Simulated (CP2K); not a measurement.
# SnF3 (SMILES [F][Sn]([F])[F]) at PM3

Aim: the vertical ionisation energy of SnF3 at PM3, from 2 runs. 

The calculation is run with CP2K 2026.2.

### 1 The system as given

The species is SnF3 (4 atoms), meant as a doublet with charge 0. As SMILES, `[F][Sn]([F])[F]`. Geometry: a GFN2-xTB relaxation, a rough one for these elements and not checked as a minimum.

Bond lengths: F1–Sn2 2.183 Å, Sn2–F3 2.182 Å, Sn2–F4 2.183 Å. Angles: F1–Sn2–F3 117.0°, F1–Sn2–F4 117.0°, F3–Sn2–F4 117.0°.

### 2 A single-point energy at PM3

run.inp

```
&GLOBAL
 PROJECT run
 RUN_TYPE ENERGY
 PRINT_LEVEL MEDIUM
&END

&FORCE_EVAL
 METHOD QS
 &DFT
  CHARGE 0
  MULTIPLICITY 2
  UNRESTRICTED_KOHN_SHAM T
  # Quickstep
  &QS
   METHOD PM3
   EPS_DEFAULT 1.0E-10
   &SE
    &COULOMB
     CUTOFF [angstrom] 50
     RC_RANGE [angstrom] 0
    &END
    &EXCHANGE
     CUTOFF [angstrom] 50
     RC_RANGE [angstrom] 0
    &END
   &END
  &END
  # no periodic images
  &POISSON
   PERIODIC NONE
   POISSON_SOLVER ANALYTIC
  &END
  &SCF
   SCF_GUESS ATOMIC
   EPS_SCF 1.0E-06
   MAX_SCF 40
   &OT ON
    MINIMIZER DIIS
    PRECONDITIONER FULL_SINGLE_INVERSE
   &END
   &OUTER_SCF
    EPS_SCF 1.0E-06
    MAX_SCF 8
   &END
  &END
  # extra output
  &PRINT
   &MOMENTS
    PERIODIC F
    REFERENCE COM
    MAX_MOMENT 1
   &END
   &MO_CUBES
    NLUMO 5
    NHOMO -1
    WRITE_CUBE F
   &END
   &HIRSHFELD OFF
   &END
  &END
 &END
 # atoms, cell and kinds
 &SUBSYS
  &CELL
   ABC [angstrom] 11.5 13.5 13.4
   PERIODIC NONE
  &END
  &COORD
   F     -1.001740    -1.764770     0.714680
   Sn     0.259230    -0.104800     0.066550
   F      0.242990     1.693360     1.303330
   F      0.499520     0.176210    -2.084560
  &END
  &TOPOLOGY
   &CENTER_COORDINATES
   &END
  &END
 &END
&END
```

Launch:

```bash
$ OMP_NUM_THREADS=1 cp2k.psmp run.inp > run.out
```

Log:

```text
CP2K| version string:                                       CP2K version 2026.2
[...]
 GLOBAL| Method name                                                        CP2K
[...]
 GLOBAL| Run type                                                         ENERGY
[...]
                             - Atoms:                                          4
[...]
                             - Spherical basis functions:                     16
[...]
 Number of electrons:                                                         13
[...]
     1 OT DIIS     0.80E-01    0.0     0.13550160       -49.8119593104 -4.98E+01
[...]
     5 OT DIIS     0.80E-01    0.0     0.00000081       -51.4987880506 -1.59E-09
  *** SCF run converged in     5 steps ***
  Core-core repulsion energy [eV]:                           1009.40449163806318
  Core Hamiltonian energy [eV]:                             -2485.45610724960352
  Two-electron integral energy [eV]:                          149.39665164069976
  Electronic energy [eV]:                                   -2410.75778142925355
  Total energy [eV]:                                        -1401.35328979119049
  Atomic reference energy [eV]:                              1397.02761767056768
  Heat of formation [kcal/mol]:                               -99.75237674609384
[...]
 SE_DIPOLE| Moment [Debye]         -1.37448084       0.55473607      -0.35278889
 SE_DIPOLE| Derivative [a.u.]       0.00000000       0.00000000       0.00000000
 *** WARNING in qs_scf_post_se.F:140 :: Printing of MO cube files not ***
 *** implemented for Semi-Empirical method.                           ***
 ENERGY| Total FORCE_EVAL ( QS ) energy [hartree]            -51.498788050558815
[...]
```

Run time: 1.4 s. Hardware: 1 thread of AMD EPYC 9R45 (Zen 5), shared host; peak memory 0.19 GiB.

### 3 The singlet cation, same level

run.inp

```
&GLOBAL
 PROJECT run
 RUN_TYPE ENERGY
 PRINT_LEVEL MEDIUM
&END GLOBAL

&FORCE_EVAL
 METHOD QUICKSTEP
 &DFT
  CHARGE 1
  ! Quickstep
  &QS
   METHOD PM3
   EPS_DEFAULT 1.0E-10
   &SE
    &COULOMB
     CUTOFF [angstrom] 50
     RC_RANGE [angstrom] 0
    &END COULOMB
    &EXCHANGE
     CUTOFF [angstrom] 50
     RC_RANGE [angstrom] 0
    &END EXCHANGE
   &END SE
  &END QS
  &POISSON
   PERIODIC NONE
   POISSON_SOLVER ANALYTIC
  &END POISSON
  &SCF
   SCF_GUESS ATOMIC
   EPS_SCF 1.0E-06
   MAX_SCF 30
   &OT
    MINIMIZER CG
    PRECONDITIONER FULL_ALL
   &END OT
   &OUTER_SCF
    EPS_SCF 1.0E-06
    MAX_SCF 5
   &END OUTER_SCF
  &END SCF
  &PRINT
   &MOMENTS
    PERIODIC F
    REFERENCE COM
    MAX_MOMENT 1
   &END MOMENTS
   &MO_CUBES
    NLUMO 5
    NHOMO -1
    WRITE_CUBE F
   &END MO_CUBES
   &HIRSHFELD OFF
   &END HIRSHFELD
  &END PRINT
 &END DFT
 &SUBSYS
  ! vacuum box
  &CELL
   ABC 11.5 13.5 13.4
   PERIODIC NONE
  &END CELL
  &COORD
   F     -1.001740    -1.764770     0.714680
   Sn     0.259230    -0.104800     0.066550
   F      0.242990     1.693360     1.303330
   F      0.499520     0.176210    -2.084560
  &END COORD
  &TOPOLOGY
   &CENTER_COORDINATES
   &END CENTER_COORDINATES
  &END TOPOLOGY
 &END SUBSYS
&END FORCE_EVAL
```

Launch:

```bash
$ OMP_NUM_THREADS=1 cp2k.psmp -i run.inp -o run.out
```

Log:

```text
CP2K| version string:                                       CP2K version 2026.2
[...]
 GLOBAL| Method name                                                        CP2K
[...]
 GLOBAL| Run type                                                         ENERGY
[...]
                             - Atoms:                                          4
[...]
                             - Spherical basis functions:                     16
[...]
 Number of electrons:                                                         24
[...]
     1 OT CG       0.15E+00    0.0     0.27277980       -49.3083382875 -4.93E+01
[...]
     5 OT CG       0.47E+00    0.0     0.00000029       -51.0839484864 -8.17E-11
  *** SCF run converged in     5 steps ***
  Core-core repulsion energy [eV]:                           1009.40449163806318
  Core Hamiltonian energy [eV]:                             -2413.39662971199050
  Two-electron integral energy [eV]:                           27.85441380556760
  Electronic energy [eV]:                                   -2399.46942280920712
  Total energy [eV]:                                        -1390.06493117114360
  Atomic reference energy [eV]:                              1397.02761767056768
  Heat of formation [kcal/mol]:                               160.56337777989341
[...]
 SE_DIPOLE| Moment [Debye]         -2.32527356       0.94087126      -0.59712239
 SE_DIPOLE| Derivative [a.u.]       0.00000000       0.00000000       0.00000000
 *** WARNING in qs_scf_post_se.F:140 :: Printing of MO cube files not ***
 *** implemented for Semi-Empirical method.                           ***
 ENERGY| Total FORCE_EVAL ( QS ) energy [hartree]            -51.083948486369323
[...]
```

Run time: 1.1 s. Hardware: 1 thread of AMD EPYC 9R45 (Zen 5), shared host; peak memory 0.19 GiB.

### 4 Results

Level: PM3.

```
                                          quantity           value
                        doublet SnF3: total energy    -51.49879 Eh
                       doublet SnF3: dipole moment          1.52 D
                   doublet SnF3: heat of formation  -99.8 kcal/mol
                      singlet cation: total energy    -51.08395 Eh
                 singlet cation: heat of formation  160.6 kcal/mol
vertical ionisation energy (to the singlet cation)       11.288 eV
```

What this shows: Removing an electron at fixed nuclei costs 11.29 eV (260 kcal/mol). Only the singlet of the ionised species was computed; a triplet could lie lower.
